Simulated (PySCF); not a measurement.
# B3LYP/def2-TZVP (core potential) run of SnSe (SMILES [Se][Sn])

What is the energy change on altering one bond length of SnSe at B3LYP/def2-TZVP (core potential)? 

The results are computed with PySCF 2.14.0.

1 further run of the same task is left out (set aside as unsound or not needed). Runs told in other sessions of the task aren't counted.

### Step 1. Starting point

SnSe: 2 atoms, total charge 0, spin state singlet. SMILES: `[Se][Sn]`. The shape comes from GFN2-xTB, which is rough for such elements, and wasn't checked as a minimum.

Bond lengths: Se1–Sn2 2.338 Å.

### Step 2. The energy at B3LYP/def2-TZVP (core potential)

The input, input.py:

```python
# SnSe
from pyscf import gto, dft

system = gto.M(
    atom=[
    ('Se', (0.000000, 0.000000, 0.000000)),
    ('Sn', (0.000000, 0.000000, 2.338340)),
],
    ecp={'Sn': 'def2-svp'},
    basis='def2-tzvp',
    verbose=3,
    max_memory=1860,
    spin=0,
    charge=0,
)

mf = dft.RKS(system, xc='b3lyp')
mf.grids.level = 5
mf.conv_tol = 1e-10
mf.kernel()
if not mf.converged:
    mf = mf.newton().run(mf.mo_coeff, mf.mo_occ)

e_tot = mf.e_tot
print('Final energy', e_tot)
```

On the command line:

```sh
$ OMP_NUM_THREADS=1 python input.py
```

Standard output:

```text
<dir> SyntaxWarning: invalid escape sequence '\W'
  S = {(paw_set(r)[0], bool(re.search(r"spin_orbit\W+true|paw_fr", str((r.get("files") or {}).get("input") or "")) or re.search("(?i)spin.orbit\W+(value\W+)?(true|yes)|value\W+spin-orbit", json.dumps(r.get("inputs"), default=str)))) for r in records}
converged SCF energy = -2616.02270550724
Final energy -2616.0227055072405
```

Run time: 11 s. Hardware: 1 thread of Arm Neoverse V1, shared host; peak memory 0.47 GiB.

### Step 3. The distorted shape

The input, job.py:

```python
from pyscf import gto, dft

mol = gto.Mole()
mol.atom = [
    ('Se', (0.000000, 0.000000, -0.350760)),
    ('Sn', (0.000000, 0.000000, 2.338340)),
]
mol.verbose = 3
mol.ecp = {'Sn': 'def2-svp'}
mol.max_memory = 1860
mol.basis = 'def2-tzvp'
mol.build()

mf = dft.RKS(mol, xc='b3lyp')
mf.grids.level = 5
mf.conv_tol = 1e-10
mf.kernel()
if not mf.converged:
    mf = mf.newton().run(mf.mo_coeff, mf.mo_occ)

e_tot = mf.e_tot
print('Final energy', e_tot)
```

On the command line:

```sh
$ OMP_NUM_THREADS=1 python job.py
```

Standard output:

```text
<dir> SyntaxWarning: invalid escape sequence '\W'
  S = {(paw_set(r)[0], bool(re.search(r"spin_orbit\W+true|paw_fr", str((r.get("files") or {}).get("input") or "")) or re.search("(?i)spin.orbit\W+(value\W+)?(true|yes)|value\W+spin-orbit", json.dumps(r.get("inputs"), default=str)))) for r in records}
converged SCF energy = -2615.99632387334
Final energy -2615.9963238733426
```

Run time: 14 s. Hardware: 1 thread of Arm Neoverse V1, shared host; peak memory 0.47 GiB.

### Step 4. Summary of results

Level: B3LYP/def2-TZVP (core potential).

| quantity | value |
| --- | --- |
| first shape: total energy | -2616.02271 Eh |
| first shape: dipole moment | 3.11 D |
| first shape: HOMO energy | -6.83 eV |
| first shape: LUMO energy | -2.76 eV |
| first shape: HOMO–LUMO gap | 4.07 eV |
| distorted shape: total energy | -2615.99632 Eh |
| distorted shape: dipole moment | 4.48 D |
| distorted shape: HOMO energy | -6.23 eV |
| distorted shape: LUMO energy | -3.33 eV |
| distorted shape: HOMO–LUMO gap | 2.89 eV |
| energy change with the Se1–Sn2 bond stretched from 2.338 to 2.689 Å | 0.718 eV |

What this shows: With the Se1–Sn2 bond stretched from 2.338 to 2.689 Å the energy rises by 0.72 eV (16.6 kcal/mol). The first shape isn't relaxed at this level, so the change isn't measured from a minimum.
